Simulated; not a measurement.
# HfSi5: from a guess to a relaxed structure, part 4 of 4

The task: take a trial cell of HfSi5 to zero force and stress.

DFT PBE, scalar-relativistic, plane waves, PAW.

## Step 5: Relaxing again on a mesh for the new cell

input.yaml

```yaml
crystal:
  lattice:
    - [5.0282710028, 0.0, 0.0]
    - [-2.5141355014, 4.3546104255, 0.0]
    - [0.0, 0.0, 4.2484911584]
  atoms:
    - { symbol: Hf, position: [0.0, 0.0, 0.0] }
    - { symbol: Si, position: [0.5, 0.0, 0.5] }
    - { symbol: Si, position: [0.5, 0.5, 0.5] }
    - { symbol: Si, position: [0.0, 0.5, 0.5] }
    - { symbol: Si, position: [0.3333333333, 0.6666666667, 0.0] }
    - { symbol: Si, position: [0.6666666667, 0.3333333333, 0.0] }
basis:
  ecutwfc: 420
kpoints:
  mp_grid: { grid: [12, 12, 10] }
hamiltonian:
  xc: pbe
scf:
  occupations: { method: gaussian, width: 0.1 }
output:
  forces: true
  stress: true
  eigenvalues: true
  write_density: true
  write_potential: true
  elf: true
  volumetric_format: npy
relax:
  adjacent_minimum: "off"
  f_tol: 0.01
  max_steps: 80
  cell: { stress_tol: 0.05 }
```

Run with:

```
$ dft run input.yaml --threads 1 --pin off --max-ram 2560MiB --backend cpu --events-out ev --progress --plain --runs-dir out
```

Standard output:

```text
Warning: RAYON_NUM_THREADS=1 ignored (pool sized by the plan → 1); use --threads N
Engine: dft, x86_64-unknown-linux-gnu
Pseudopotentials: kind: paw
Pseudopotential: Hf, paw, valence charge 26, recommended cutoff 420 eV (normal), Hf.paw
Pseudopotential: Si, paw, valence charge 4, recommended cutoff 420 eV (normal), Si.paw
Functional definition: PBE
  parameter kappa = 0.804
  parameter beta = 0.06672455060314922
  exchange = pbe_x(kappa = kappa, mu = beta*pi^2/3)
  correlation = pbe_c(beta = beta)
Crystal: 6 atoms, lattice volume = 93.026 Å³
Basis set: ecut = 420 eV, 1797 PW (Γ), exchange–correlation on 72×72×60 points (8 copies of the dense FFT grid, shifted against one another)
Bands: 29, of which v1, the nominal top of the filled ones, is band 23 counted from 1 (22 counted from 0)
Symmetry: 24 space group operations
Space group: P6/mmm (ITA 191), of the structure as read, at distance tolerance 4.5e-5 Å
k-points: 114 of 1440
Non-local potential: Hf, projectors of the file, l = 0: 3, l = 1: 2, l = 2: 2, l = 3: 3
Non-local potential: Si, projectors of the file, l = 0: 2, l = 1: 2, l = 2: 2
PAW form: soft (Blöchl's): semilocal exchange-correlation on the pseudo side does not see the compensation charge
PAW one-centre angular grid: Hf, 590 points (default); XC on 64 Gauss nodes
PAW one-centre angular grid: Si, 110 points (default); XC on 64 Gauss nodes
Initial density: superposition of atomic densities (neutral atoms: chi_scale 0, normalization atom), corrected by the library's trained network
Initial wavefunctions: pseudopotential atomic-orbital guess
Functional: x = pbe(κ = 0.804, μ = 0.2195149727645171), c = pbe(β = 0.06672455060314922)
SCF iter   1: F=—  HF=-18898.630260 eV  |F-HF|=—  |Δ(HF+E_count)|=         —  Δρ=6.18e-3  dr2=1.13e-1  ethr=1.77e-3  ⟨swp⟩=5.7  Hψ=14313  notcnv=0
preconditioner: auto → Kerker (q_TF=auto, 2.426 Å⁻¹)  [metal: Δε(μ)=0.004 eV  Ē_g=10.012 eV  σ=0.100 eV  W_gap=0.02  n_scr=20 (ndim 8)  ℏωp=23.7 eV  f_vac=0.000  D(μ)=2.78/eV (n_scr^D=20)]
SCF iter   2: F=—  HF=-18898.614348 eV  |F-HF|=—  |Δ(HF+E_count)|=   1.59e-2  Δρ=3.03e-3  dr2=2.02e-2  ethr=2.46e-4  ⟨swp⟩=1.1  Hψ=4235  notcnv=0  defer=2
SCF iter   3: F=—  HF=-18898.610963 eV  |F-HF|=—  |Δ(HF+E_count)|=   3.38e-3  Δρ=1.04e-3  dr2=1.70e-3  ethr=4.40e-5  ⟨swp⟩=2.1  Hψ=5251  notcnv=0  defer=3
SCF iter   4: F=—  HF=-18898.610029 eV  |F-HF|=—  |Δ(HF+E_count)|=   9.34e-4  Δρ=5.66e-4  dr2=3.61e-4  ethr=3.70e-6  ⟨swp⟩=2.0  Hψ=5844  notcnv=0  defer=3
SCF iter   5: F=—  HF=-18898.609912 eV  |F-HF|=—  |Δ(HF+E_count)|=   1.17e-4  Δρ=1.21e-4  dr2=1.37e-5  ethr=7.85e-7  ⟨swp⟩=3.0  Hψ=5926  notcnv=0  defer=3
SCF iter   6: F=—  HF=-18898.609877 eV  |F-HF|=—  |Δ(HF+E_count)|=   3.54e-5  Δρ=2.61e-5  dr2=8.67e-7  ethr=2.97e-8  ⟨swp⟩=2.0  Hψ=5859  notcnv=0  defer=7
SCF iter   7: F=-18898.609877 eV  HF=-18898.609877 eV  |F-HF|=1.77e-9  |Δ(HF+E_count)|=   3.22e-7  Δρ=3.72e-6  dr2=1.17e-8  ethr=2.17e-10  ⟨swp⟩=12.0  Hψ=27490  notcnv=0
SCF 1 converged in 7 iterations: F = -18898.609877 eV  dr2 = 1.17e-8
relax step   1: F+E_penalty+E_count = -18898.60987656 eV  Δ(F+E_penalty+E_count) = +0.000e0 eV  max|allowed force component| = 2.961e-16 eV/Å  Δτ_max = 0.0000 Å  P = +0.019 GPa  Ω = 93.026 Å³  (7 SCF iters, dr2 threshold 1.00e-7 eV, accepted)
Crystal: 6 atoms, lattice volume = 92.977 Å³
Initial density: handed on by an earlier stage of this run
Initial wavefunctions: those handed on with the density
iter 1 solved again at ethr=9.01e-7 eV; its pass at ethr=3.10e-3 eV (dr2=4.15e-4 eV) is discarded
SCF iter   1: F=—  HF=-18898.612227 eV  |F-HF|=—  |Δ(HF+E_count)|=         —  Δρ=5.98e-4  dr2=4.64e-4  ethr=9.01e-7  ⟨swp⟩=2.4  Hψ=17470  notcnv=0
preconditioner: auto → Kerker (q_TF=auto, 2.426 Å⁻¹)  [metal: Δε(μ)=0.009 eV  Ē_g=9.979 eV  σ=0.100 eV  W_gap=0.05  n_scr=20 (ndim 8)  ℏωp=23.7 eV  f_vac=0.000  D(μ)=2.97/eV (n_scr^D=20)]
SCF iter   2: F=—  HF=-18898.612093 eV  |F-HF|=—  |Δ(HF+E_count)|=   1.35e-4  Δρ=3.58e-4  dr2=1.70e-4  ethr=9.01e-7  ⟨swp⟩=1.0  Hψ=3308  notcnv=0
SCF iter   3: F=—  HF=-18898.612039 eV  |F-HF|=—  |Δ(HF+E_count)|=   5.40e-5  Δρ=6.24e-5  dr2=6.33e-6  ethr=3.70e-7  ⟨swp⟩=2.9  Hψ=5954  notcnv=0
SCF iter   4: F=—  HF=-18898.612035 eV  |F-HF|=—  |Δ(HF+E_count)|=   3.41e-6  Δρ=3.48e-5  dr2=2.01e-6  ethr=1.38e-8  ⟨swp⟩=2.0  Hψ=5942  notcnv=0
SCF iter   5: F=-18898.612035 eV  HF=-18898.612035 eV  |F-HF|=1.15e-7  |Δ(HF+E_count)|=   5.25e-7  Δρ=1.50e-5  dr2=3.14e-7  ethr=1.30e-9  ⟨swp⟩=7.1  Hψ=22721  notcnv=0
SCF 2 converged in 5 iterations: F = -18898.612035 eV  dr2 = 3.14e-7
relax step   2: F+E_penalty+E_count = -18898.61203472 eV  Δ(F+E_penalty+E_count) = -2.158e-3 eV  max|allowed force component| = 1.449e-16 eV/Å  Δτ_max = 0.0000 Å  P = +0.166 GPa  Ω = 92.977 Å³  energy of the carried Pulay correction = +1.151e-5 eV  (5 SCF iters, dr2 threshold 6.00e-7 eV, accepted)
Crystal: 6 atoms, lattice volume = 93.307 Å³
iter 1 solved again at ethr=7.01e-7 eV; its pass at ethr=3.10e-3 eV (dr2=3.23e-4 eV) is discarded
SCF iter   1: F=—  HF=-18898.612972 eV  |F-HF|=—  |Δ(HF+E_count)|=         —  Δρ=5.90e-4  dr2=3.78e-4  ethr=7.01e-7  ⟨swp⟩=2.5  Hψ=17597  notcnv=0
preconditioner: auto → Kerker (q_TF=auto, 2.425 Å⁻¹)  [metal: Δε(μ)=0.013 eV  Ē_g=9.964 eV  σ=0.100 eV  W_gap=0.08  n_scr=20 (ndim 8)  ℏωp=23.7 eV  f_vac=0.000  D(μ)=3.10/eV (n_scr^D=20)]
SCF iter   2: F=—  HF=-18898.612852 eV  |F-HF|=—  |Δ(HF+E_count)|=   1.19e-4  Δρ=3.58e-4  dr2=1.45e-4  ethr=7.01e-7  ⟨swp⟩=1.0  Hψ=3308  notcnv=0
SCF iter   3: F=—  HF=-18898.612803 eV  |F-HF|=—  |Δ(HF+E_count)|=   4.93e-5  Δρ=3.84e-5  dr2=2.09e-6  ethr=3.16e-7  ⟨swp⟩=2.7  Hψ=5592  notcnv=0
SCF iter   4: F=—  HF=-18898.612803 eV  |F-HF|=—  |Δ(HF+E_count)|=   3.61e-7  Δρ=2.38e-5  dr2=8.31e-7  ethr=1.30e-9  ⟨swp⟩=10.4  Hψ=29022  notcnv=0
SCF iter   5: F=-18898.612802 eV  HF=-18898.612802 eV  |F-HF|=6.10e-8  |Δ(HF+E_count)|=   3.98e-7  Δρ=9.25e-6  dr2=1.22e-7  ethr=1.30e-9  ⟨swp⟩=8.0  Hψ=24590  notcnv=0
SCF 3 converged in 5 iterations: F = -18898.612802 eV  dr2 = 1.22e-7
  Residual-converged pass: ⟨swp⟩=1.1  Hψ=3768  notcnv=0  max |occ|·‖R‖ = 7.0e-9 eV (tolerance 1.0e-8 eV)  dr2=1.22e-7  dr2_onsite=2.30e-8  max |Δocc| = 5.0e-10
relax step   3: F+E_penalty+E_count = -18898.61280215 eV  Δ(F+E_penalty+E_count) = -7.674e-4 eV  max|allowed force component| = 1.079e-16 eV/Å  Δτ_max = 0.0000 Å  P = -0.081 GPa  Ω = 93.307 Å³  energy of the carried Pulay correction = -4.977e-5 eV  (5 SCF iters, dr2 threshold 6.00e-7 eV, accepted)
Crystal: 6 atoms, lattice volume = 93.219 Å³
iter 1 solved again at ethr=2.16e-8 eV; its pass at ethr=3.10e-3 eV (dr2=9.92e-6 eV) is discarded
SCF iter   1: F=—  HF=-18898.612880 eV  |F-HF|=—  |Δ(HF+E_count)|=         —  Δρ=7.43e-5  dr2=9.51e-6  ethr=2.16e-8  ⟨swp⟩=2.1  Hψ=17273  notcnv=0
preconditioner: auto → Kerker (q_TF=auto, 2.425 Å⁻¹)  [metal: Δε(μ)=0.020 eV  Ē_g=9.966 eV  σ=0.100 eV  W_gap=0.11  n_scr=20 (ndim 8)  ℏωp=23.7 eV  f_vac=0.000  D(μ)=3.12/eV (n_scr^D=20)]
SCF iter   2: F=—  HF=-18898.612841 eV  |F-HF|=—  |Δ(HF+E_count)|=   3.92e-5  Δρ=4.37e-5  dr2=3.41e-6  ethr=2.07e-8  ⟨swp⟩=1.1  Hψ=3320  notcnv=0
SCF iter   3: F=—  HF=-18898.612840 eV  |F-HF|=—  |Δ(HF+E_count)|=   1.13e-6  Δρ=9.16e-6  dr2=1.77e-7  ethr=7.42e-9  ⟨swp⟩=2.4  Hψ=4280  notcnv=0
SCF iter   4: F=-18898.612840 eV  HF=-18898.612840 eV  |F-HF|=1.49e-8  |Δ(HF+E_count)|=   4.40e-8  Δρ=2.78e-6  dr2=9.45e-9  ethr=5.71e-11  ⟨swp⟩=8.4  Hψ=21926  notcnv=0
SCF 4 converged in 4 iterations: F = -18898.612840 eV  dr2 = 9.45e-9
relax step   4: F+E_penalty+E_count = -18898.61283984 eV  Δ(F+E_penalty+E_count) = -3.768e-5 eV  max|allowed force component| = 1.480e-16 eV/Å  Δτ_max = 0.0000 Å  P = +0.023 GPa  Ω = 93.219 Å³  energy of the carried Pulay correction = -3.268e-5 eV  (4 SCF iters, dr2 threshold 2.63e-8 eV, accepted)
Initial wavefunctions: pseudopotential atomic-orbital guess (no wavefunctions were taken with the density)
iter 1 solved again at ethr=1.54e-7 eV; its pass at ethr=3.10e-3 eV (dr2=7.10e-5 eV) is discarded
SCF iter   1: F=—  HF=-18898.612921 eV  |F-HF|=—  |Δ(HF+E_count)|=         —  Δρ=7.62e-6  dr2=1.44e-8  ethr=1.54e-7  ⟨swp⟩=3.0  Hψ=23086  notcnv=0
eigensolver tolerance schedule: the retry pair's looser diagonalisation over-reported the residual by 4943.06 of it (diagonalisation noise at 0.33 of the residual, at the tolerance the schedule requests for it); recorded, not acted on — ethr = c·dr2/N_el stays at c = 1.0e-1
SCF iter   2: F=—  HF=-18898.612888 eV  |F-HF|=—  |Δ(HF+E_count)|=   3.28e-5  Δρ=4.20e-6  dr2=5.82e-9  ethr=3.12e-11  ⟨swp⟩=3.0  Hψ=6806  notcnv=0
SCF iter   3: F=—  HF=-18898.612888 eV  |F-HF|=—  |Δ(HF+E_count)|=   1.22e-8  Δρ=1.57e-6  dr2=1.83e-9  ethr=1.27e-11  ⟨swp⟩=2.5  Hψ=5924  notcnv=0
SCF iter   4: F=—  HF=-18898.612888 eV  |F-HF|=—  |Δ(HF+E_count)|=  7.46e-10  Δρ=4.81e-7  dr2=2.63e-10  ethr=3.97e-12  ⟨swp⟩=2.0  Hψ=5802  notcnv=0
SCF iter   5: F=-18898.612888 eV  HF=-18898.612888 eV  |F-HF|=2.18e-11  |Δ(HF+E_count)|=  1.46e-11  Δρ=2.40e-7  dr2=3.78e-11  ethr=1.00e-12  ⟨swp⟩=4.9  Hψ=16229  notcnv=0
SCF 5 converged in 5 iterations: F = -18898.612888 eV  dr2 = 3.78e-11
relax step   5: F+E_penalty+E_count = -18898.61288797 eV  Δ(F+E_penalty+E_count) = -4.814e-5 eV  max|allowed force component| = 1.634e-16 eV/Å  Δτ_max = 0.0000 Å  P = +0.023 GPa  Ω = 93.219 Å³  stress off target by 2.79e-2 GPa  SCF on the basis re-selected at this cell (its energy is not comparable with the rows above)  (5 SCF iters)
basis re-selected at this cell: Δ(F+E_penalty+E_count) = -4.814e-5 eV, ΔP = +0.001 GPa vs the last step (what re-selecting the basis moved, of the pressure what is left beyond the Pulay correction that the steps carried, after the strain that the cell walked since its last selection, with what the two solves' SCF thresholds leave and, on support functions, any second-order correction that the steps lacked; it is no measure of the basis error at this ecutwfc). This SCF's stress stands 2.79e-2 GPa from its target on what of the cell is left free (relax.cell.stress_tol is 5.00e-2 GPa) and its largest allowed force component is 1.63e-16 eV/Å (relax.f_tol is 1.00e-2 eV/Å): within both
SCF converged after 5 iterations
Free energy (F): -18898.612888 eV
Harris-Foulkes:  -18898.612888 eV  (|F-HF|=2.18e-11)
Internal energy: -18898.597266 eV  (E = F + TS)
E sigma→0 (E₀):  -18898.605077 eV
Entropy (-TS):   -0.015622 eV (-2.604 meV/atom)
Fermi energy:    13.269539 eV
--- Per-component energies (eV) ---
  E_band       = -13.063651
  E_kinetic    = 632.663752
  E_local      = -7130.350876  (includes V_loc(G=0)·N_el)
  E_nonlocal   = -1118.700829
  E_hartree    = 3346.633203
  E_xc         = -581.147027
  E_vxc        = -506.937880  (∫ρ·V_xc dr)
  E_paw        = -9487.331200  (= ΣΔE_a)
  E_vpaw       = 1416.995780  (= ΣTr[D̂ρ^β])
  E_aug_tail   = 0.000030  (compensation charges beyond the density's cutoff)
  E_ewald      = -4560.364320
  E_smearing   = -0.015622  (= −TS)
  E_closure    = 0.000000  (closes the sum)
  Σ components = -18898.612888   (vs F -18898.612888, Δ=0.00e0)
--- Forces (eV/Å), atoms counted from 1 ---
  atom   1  Hf     0.00000000    -0.00000000     0.00000000
  atom   2  Si    -0.00000000     0.00000000     0.00000000
  atom   3  Si    -0.00000000    -0.00000000     0.00000000
  atom   4  Si    -0.00000000    -0.00000000     0.00000000
  atom   5  Si     0.00000000     0.00000000     0.00000000
  atom   6  Si     0.00000000    -0.00000000    -0.00000000
  max |Σ_I F_I| component: 1.30e-16 eV/Å
--- Stress (GPa, compression-positive) ---
        0.027879       0.000000       0.000000
        0.000000       0.027879      -0.000000
        0.000000      -0.000000       0.014562
  P = ⅓ Tr σ = 0.0234 GPa (0.234 kbar)
--- Band table (eV; the first three rows and the last of 114) ---
  k-point 0: bands = ["-49.4933", "-18.2286", "-18.0740", "-18.0740", "-0.9838", "0.4843", "0.4893", "0.4893", "0.5173", "0.5173", "0.5691", "0.5813", "4.5514", "5.9459", "5.9459", "6.8118", "6.8410", "8.9043", "8.9043", "11.6348", "11.9274", "12.6582", "13.2017", "13.2017", "13.3544", "13.3544", "13.3811", "13.3811", "16.2263"]
  k-point 1: bands = ["-49.4933", "-18.2302", "-18.0739", "-18.0739", "-0.9055", "0.4842", "0.4895", "0.4895", "0.5172", "0.5172", "0.5692", "0.5813", "4.6207", "5.4334", "6.0225", "6.0225", "8.3228", "8.9105", "8.9105", "10.8674", "11.7877", "11.9554", "11.9554", "13.2556", "13.2556", "13.8558", "14.6396", "14.6396", "16.3526"]
  k-point 2: bands = ["-49.4933", "-18.2343", "-18.0734", "-18.0734", "-0.6728", "0.4841", "0.4901", "0.4901", "0.5167", "0.5167", "0.5697", "0.5813", "4.1665", "4.8249", "6.2519", "6.2519", "8.9267", "8.9267", "9.6594", "9.8791", "10.7348", "10.7348", "12.2566", "12.9773", "12.9773", "15.4773", "15.8572", "15.8572", "16.5995"]
  k-point 113: bands = ["-49.4931", "-18.2439", "-18.0769", "-18.0769", "0.4836", "0.4895", "0.4895", "0.5147", "0.5147", "0.5756", "0.5781", "2.1719", "2.1719", "3.5637", "3.5637", "5.8554", "6.7893", "10.2519", "10.2519", "11.6094", "11.6094", "13.1438", "14.1800", "15.0303", "15.8063", "15.8063", "15.8817", "15.8817", "16.2863"]
--- Relaxed structure (4 steps of the walk, 4 accepted, 1 SCFs on fresh bases) ---
  F+E_penalty+E_count = -18898.61288797 eV   max|allowed force component| = 1.634e-16 eV/Å   (the final SCF, on the basis selected at the relaxed cell)
  cell:  # Å, volume = 93.2190 Å³
    - [5.011758648181824, 0.0, 0.0]
    - [-2.505879324090912, 4.3403103069618165, 0.0]
    - [0.0, 0.0, 4.28541975542312]
  atoms:
    - { symbol: Hf, position: [3.427699696117149e-36, 1.535672792256278e-36, 0.0] }
    - { symbol: Si, position: [0.5, 6.142691169025219e-37, 0.5000000000000001] }
    - { symbol: Si, position: [0.5, 0.5, 0.5000000000000001] }
    - { symbol: Si, position: [0.0, 0.5, 0.5000000000000001] }
    - { symbol: Si, position: [0.3333333333333333, 0.6666666666666667, 0.0] }
    - { symbol: Si, position: [0.6666666666666667, 0.33333333333333337, 0.0] }
```

Run time: 81 s. Hardware: 1 thread of AMD EPYC 7R32 (Zen 2), shared host; peak memory 0.57 GiB.

Step by step:

```
step  energy from step 1 (eV/cell)  largest force component (eV/Å)  pressure (GPa)  volume (Å³)
   1                        0.0000                          0.0000            0.02        93.03
   2                       -0.0022                          0.0000            0.17        92.98
   3                       -0.0029                          0.0000           -0.08        93.31
   4                       -0.0030                          0.0000            0.02        93.22
   5                       -0.0030                          0.0000            0.02        93.22
```

Step 1 is the start. Step 5 repeats the geometry before it on a plane-wave basis chosen anew for that cell, so its energy need not be comparable with the rows above.

|  | before | after | change |
| --- | --- | --- | --- |
| a (Å) | 5.028 | 5.012 | -0.3 % |
| b (Å) | 5.028 | 5.012 | -0.3 % |
| c (Å) | 4.248 | 4.285 | +0.9 % |
| volume (Å³/atom) | 15.50 | 15.54 | +0.2 % |
| shortest distance (Å) | 2.514 | 2.506 | -0.3 % |
| space group (0.01 Å) | P6/mmm | P6/mmm | same |

The run keeps the 24 symmetry operations of the start, so it could not have lowered the symmetry.

Density in a lattice plane of the grid's cell (edges 5.01 and 5.01 Å, at 0.000 of the third edge), which holds Hf and Si.

Values in e/Å³, 12 rows by 12 columns:
```
16.96  4.20  0.49  0.24  0.26  0.29  0.29  0.26  0.23  0.48  4.06 16.41
 2.21  0.49  0.27  0.33  0.38  0.36  0.39  0.33  0.26  0.46  2.01  4.06
 0.28  0.24  0.33  0.40  0.23  0.23  0.42  0.33  0.23  0.27  0.46  0.48
 0.20  0.26  0.38  0.23  0.06  0.23  0.39  0.26  0.21  0.23  0.26  0.23
 0.22  0.29  0.36  0.23  0.23  0.36  0.29  0.22  0.26  0.33  0.33  0.26
 0.23  0.29  0.39  0.42  0.39  0.29  0.23  0.29  0.39  0.42  0.39  0.29
 0.22  0.26  0.33  0.33  0.26  0.22  0.29  0.36  0.23  0.23  0.36  0.29
 0.20  0.23  0.26  0.23  0.21  0.26  0.39  0.23  0.06  0.23  0.38  0.26
 0.28  0.48  0.46  0.27  0.23  0.33  0.42  0.23  0.23  0.40  0.33  0.24
 2.21  4.06  2.01  0.46  0.26  0.33  0.39  0.36  0.38  0.33  0.27  0.49
16.96 16.41  4.06  0.48  0.23  0.26  0.29  0.29  0.26  0.24  0.49  4.20
35.44 16.96  2.21  0.28  0.20  0.22  0.23  0.22  0.20  0.28  2.21 16.96
```
Columns run along the first of these edges and rows up along the second, over one cell in 12 and 12 even steps from the bottom left corner. Atoms in the plane (fractional): Hf at (0.00, 0.00), Si at (0.33, 0.67), Si at (0.67, 0.33).

ELF in the same plane.

Ten even steps from '0' (0.16) to '9' (0.84):
```
999620123333333320037999
986201456655566530037999
741025787666788630036888
100268986445898730013443
002689753225898630000000
125787435425887421111111
235764246335764323445433
235653233246543346788753
235665444565323578998753
235678887653235678887653
235789987532356544456653
235788764334564233235653
233454432346753364246753
111111112478852453478752
000000003689852235798620
134431003789854468986200
788863003688766678752014
999973003566555665410268
999973002333333332102699
899851012222222221015899
```
Columns run along the first of these edges and rows up along the second, over one cell in 24 and 20 even steps from the bottom left corner. Atoms in the plane (fractional): Hf at (0.00, 0.00), Si at (0.33, 0.67), Si at (0.67, 0.33).

Both are smooth fields of the valence electrons: close to the nuclei they are not physical.

Outside the cores ELF peaks at 0.80 in the shell around Si, 0.9 Å from Si; 0.72 on the Si–Si line, 0.9 Å from Si.

## Step 6: A run with other settings

input.yaml

```yaml
crystal:
  lattice:
    - [5.0117586482, 0.0, 0.0]
    - [-2.5058793241, 4.340310307, 0.0]
    - [0.0, 0.0, 4.2854197554]
  atoms:
    - { symbol: Hf, position: [0.0, 0.0, 0.0] }
    - { symbol: Si, position: [0.5, 0.0, 0.5] }
    - { symbol: Si, position: [0.5, 0.5, 0.5] }
    - { symbol: Si, position: [0.0, 0.5, 0.5] }
    - { symbol: Si, position: [0.3333333333, 0.6666666667, 0.0] }
    - { symbol: Si, position: [0.6666666667, 0.3333333333, 0.0] }
basis:
  ecutwfc: 420
kpoints:
  mp_grid: { grid: [12, 12, 10] }
hamiltonian:
  xc: pbe
  hubbard: { sites: [{ species: Si, l: f, u_eff: 30.0 }] }
scf:
  occupations: { method: gaussian, width: 0.1 }
  max_iter: 80
output:
  forces: true
  eigenvalues: true
  stress: true
```

Run with:

```
$ dft run input.yaml --threads 1 --pin off --max-ram 2560MiB --backend cpu --events-out ev --progress --plain --runs-dir out
```

Standard output:

```text
Error: inconsistent input (hamiltonian.hubbard.sites[].l, hamiltonian.hubbard.sites[].shell): the file of Si doesn't list 4f, and it can't be added: PBE doesn't bind the shell 4f of the free atom, whose level lies at +1.08 eV. Type an atom or ion with it (hamiltonian.pseudopotentials.projection_atoms), take another file or name another shell
```

Wall time 0.14 s (1 thread of AMD EPYC 7R32 (Zen 2), shared host); peak memory 0.091 GiB.

## Step 7: Reading the log

The run ended at the input check. It says: «inconsistent input (hamiltonian.hubbard.sites[].l, hamiltonian.hubbard.sites[].shell): the file of Si doesn't list 4f, and it can't be added: PBE doesn't bind the shell 4f of the free atom, whose level lies at +1.08 eV ...»

Look at the input: hamiltonian.hubbard.sites is [{species: Si, l: f, u_eff: 30.0}]. U was placed on a shell that is absent, full or empty, where it has nothing to correct.

Remedy: delete hamiltonian.hubbard.sites.

## Step 8: Outcome

The summary covers parts 1 to 4. Changes of volume or cell count from the first structure of part 1.

| quantity | value |
| --- | --- |
| symmetry at the end (tolerance 0.05 Å) | space group P6/mmm (No. 191) |
| conventional cell | a = 5.012 Å, b = 5.012 Å, c = 4.285 Å, α = 90.00°, β = 90.00°, γ = 120.00° |
| volume | 15.54 Å³/atom |
| energy over the elements | +0.30 eV/atom |
| gap on the mesh | none (metal) |

**Reading.** The space group P6/mmm (No. 191) is kept, and the volume per atom shrinks by 6.0 % from the first guess. With a positive formation energy it can't be a ground state. No finished test with a distortion of lower symmetry is shown, so the end may be a saddle point. Spin-orbit coupling is left out for Hf.
